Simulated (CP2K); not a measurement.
# CH5BClNO (SMILES NB(Cl)CO) at GFN2-xTB

Aim: the vertical ionisation energy of CH5BClNO at GFN2-xTB, from 2 runs. 

The results are computed with CP2K 2026.2.

6 further runs of the same task are left out: 4 that didn't finish, 2 set aside as unsound or not needed.

**1. The molecule**

CH5BClNO: 10 atoms, total charge 0, spin state singlet. SMILES: `NB(Cl)CO`. Geometry: relaxed at PBE0-D4/def2-TZVP. This is a higher conformer, about 10 kJ/mol above the lowest found by a separate search.

Bond lengths: N1–B2 1.386 Å, B2–Cl3 1.784 Å, B2–C4 1.577 Å, C4–O5 1.413 Å, N1–H6 1.005 Å, N1–H7 1.006 Å, C4–H8 1.096 Å, C4–H9 1.105 Å, O5–H10 0.962 Å. Some angles: N1–B2–Cl3 118.3°, N1–B2–C4 123.5°, Cl3–B2–C4 118.2°, B2–C4–O5 116.0°, B2–N1–H6 123.2°, B2–N1–H7 122.4°, B2–C4–H8 109.8°, B2–C4–H9 107.4°, O5–C4–H8 107.3°, O5–C4–H9 110.4°.

**2. The energy at GFN2-xTB**

molecule.xyz reads:

```xyz
10

N     -1.481300     0.770100     0.263800
B     -0.131200     0.458300     0.272600
Cl     0.978400     1.531400     1.166200
C      0.484800    -0.764800    -0.509200
O      1.724500    -1.243900    -0.030200
H     -1.860400     1.585400     0.713900
H     -2.164100     0.196600    -0.201200
H     -0.217400    -1.606600    -0.495200
H      0.570000    -0.469000    -1.570200
H      2.179800    -0.508700     0.392200
```

qs.inp reads:

```
&GLOBAL
   PROJECT_NAME qs
   RUN_TYPE ENERGY
   PRINT_LEVEL MEDIUM
&END
&FORCE_EVAL
   METHOD QS
   &DFT
      &QS
         METHOD XTB
         EPS_DEFAULT 1.0E-10
         &XTB
            GFN_TYPE TBLITE
            &TBLITE
               METHOD GFN2
            &END
            CHECK_ATOMIC_CHARGES F
         &END
      &END
      &POISSON
         PERIODIC NONE
         POISSON_SOLVER ANALYTIC
      &END
      &SCF
         SCF_GUESS ATOMIC
         EPS_SCF 1.0E-07
         MAX_SCF 150
         ADDED_MOS 8
         &DIAGONALIZATION
            ALGORITHM STANDARD
         &END
         &MIXING
            METHOD DIRECT_P_MIXING
            ALPHA 0.4
         &END
         &SMEAR ON
            METHOD FERMI_DIRAC
            ELECTRONIC_TEMPERATURE [K] 300
         &END
      &END
      &PRINT
         &MOMENTS
            PERIODIC F
            REFERENCE COM
            MAX_MOMENT 1
         &END
         &MO ON
            ENERGIES T
            OCCUPATION_NUMBERS T
            NDIGITS 6
            &EACH
               QS_SCF 0
            &END
            ADD_LAST NUMERIC
         &END
         &HIRSHFELD OFF
         &END
      &END
   &END
   &SUBSYS
      &CELL
         ABC 20.3 19.2 18.7
         PERIODIC NONE
      &END
      &TOPOLOGY
         COORD_FILE_NAME molecule.xyz
         COORD_FILE_FORMAT XYZ
         &CENTER_COORDINATES
         &END
      &END
   &END
&END
```

The run is started by

```console
$ OMP_NUM_THREADS=1 cp2k.psmp -i qs.inp > qs.out 2>&1
```

Output, cut to the lines that bear on the results:

```text
CP2K| version string:                                       CP2K version 2026.2
[...]
 GLOBAL| Method name                                                        CP2K
[...]
 GLOBAL| Run type                                                         ENERGY
[...]
                             - Atoms:                                         10
[...]
                             - Spherical basis functions:                     30
[...]
 Number of electrons:                                                         30
[...]
  *** SCF run converged in    21 steps ***
[...]
  Fermi energy:                                                -0.24169735768598
[...]
 TB_DIPOLE| Moment [Debye]         -3.44259804       0.39651833      -0.97107635
 TB_DIPOLE| Derivative [a.u.]       0.00000000       0.00000000       0.00000000
[...]
 ENERGY| Total FORCE_EVAL ( QS ) energy [hartree]            -17.506073367026509
[...]
```

It took 0.24 s on 1 thread of Arm Neoverse V2, shared host.

**3. The doublet cation, same level**

molecule.xyz is that of step 2.

run.inp reads:

```
&GLOBAL
 PROJECT run
 RUN_TYPE ENERGY
 PRINT_LEVEL MEDIUM
&END GLOBAL

&FORCE_EVAL
 METHOD Quickstep
 &DFT
  CHARGE 1
  MULTIPLICITY 2
  UNRESTRICTED_KOHN_SHAM T
  &QS
   METHOD XTB
   EPS_DEFAULT 1.0E-10
   &XTB
    GFN_TYPE TBLITE
    &TBLITE
     METHOD GFN2
    &END TBLITE
    CHECK_ATOMIC_CHARGES F
   &END XTB
  &END QS
  &POISSON
   PERIODIC NONE
   POISSON_SOLVER ANALYTIC
  &END POISSON
  &SCF
   SCF_GUESS ATOMIC
   EPS_SCF 1.0E-07
   MAX_SCF 150
   ADDED_MOS 8
   &DIAGONALIZATION
    ALGORITHM STANDARD
   &END DIAGONALIZATION
   &MIXING
    METHOD DIRECT_P_MIXING
    ALPHA 0.4
   &END MIXING
   &SMEAR ON
    METHOD FERMI_DIRAC
    ELECTRONIC_TEMPERATURE [K] 300
    FIXED_MAGNETIC_MOMENT 1.0
   &END SMEAR
  &END SCF
  &PRINT
   &MOMENTS
    PERIODIC F
    REFERENCE COM
    MAX_MOMENT 1
   &END MOMENTS
   &MO ON
    ENERGIES T
    OCCUPATION_NUMBERS T
    NDIGITS 6
    &EACH
     QS_SCF 0
    &END EACH
    ADD_LAST NUMERIC
   &END MO
   &HIRSHFELD OFF
   &END HIRSHFELD
  &END PRINT
 &END DFT
 &SUBSYS
  &CELL
   ABC 20.3 19.2 18.7
   PERIODIC NONE
  &END CELL
  &TOPOLOGY
   COORD_FILE_NAME molecule.xyz
   COORD_FILE_FORMAT XYZ
   &CENTER_COORDINATES
   &END CENTER_COORDINATES
  &END TOPOLOGY
 &END SUBSYS
&END FORCE_EVAL
```

The run is started by

```console
$ OMP_NUM_THREADS=1 cp2k.psmp -i run.inp -o run.out
```

Output, cut to the lines that bear on the results:

```text
CP2K| version string:                                       CP2K version 2026.2
[...]
 GLOBAL| Method name                                                        CP2K
[...]
 GLOBAL| Run type                                                         ENERGY
[...]
                             - Atoms:                                         10
[...]
                             - Spherical basis functions:                     30
[...]
 Number of electrons:                                                         15
[...]
  *** SCF run converged in    31 steps ***
[...]
  Fermi energy:                                                -0.53847621865524
[...]
 TB_DIPOLE| Moment [Debye]         -3.25018535      -0.95131451      -2.32237473
 TB_DIPOLE| Derivative [a.u.]       0.00000000       0.00000000       0.00000000
[...]
 ENERGY| Total FORCE_EVAL ( QS ) energy [hartree]            -16.996293036165252
[...]
```

Wall time 0.28 s (1 thread of Arm Neoverse V2, shared host).

**4. Summary of results**

Level: GFN2-xTB.

| quantity | value |
| --- | --- |
| singlet CH5BClNO: total energy | -17.50607 Eh |
| singlet CH5BClNO: dipole moment (from atomic charges alone) | 3.60 D |
| singlet CH5BClNO: HOMO energy | -10.84 eV |
| singlet CH5BClNO: LUMO energy | -5.68 eV |
| singlet CH5BClNO: HOMO–LUMO gap | 5.15 eV |
| singlet CH5BClNO: dispersion energy | -13.27 kJ/mol |
| doublet cation: total energy | -16.99629 Eh |
| doublet cation: HOMO energy (highest over α and β) | -17.01 eV |
| doublet cation: LUMO energy (lowest over α and β) | -16.86 eV |
| doublet cation: dispersion energy | -11.41 kJ/mol |
| vertical ionisation energy (to the doublet cation) | 13.872 eV |

What this shows: The vertical ionisation energy comes to 13.87 eV (320 kcal/mol). xTB total energies overstate such differences by several eV unless an empirical shift is taken off; none is applied here. The dipole (singlet CH5BClNO) comes from point charges on the atoms alone, without atomic dipoles, so it is partial.
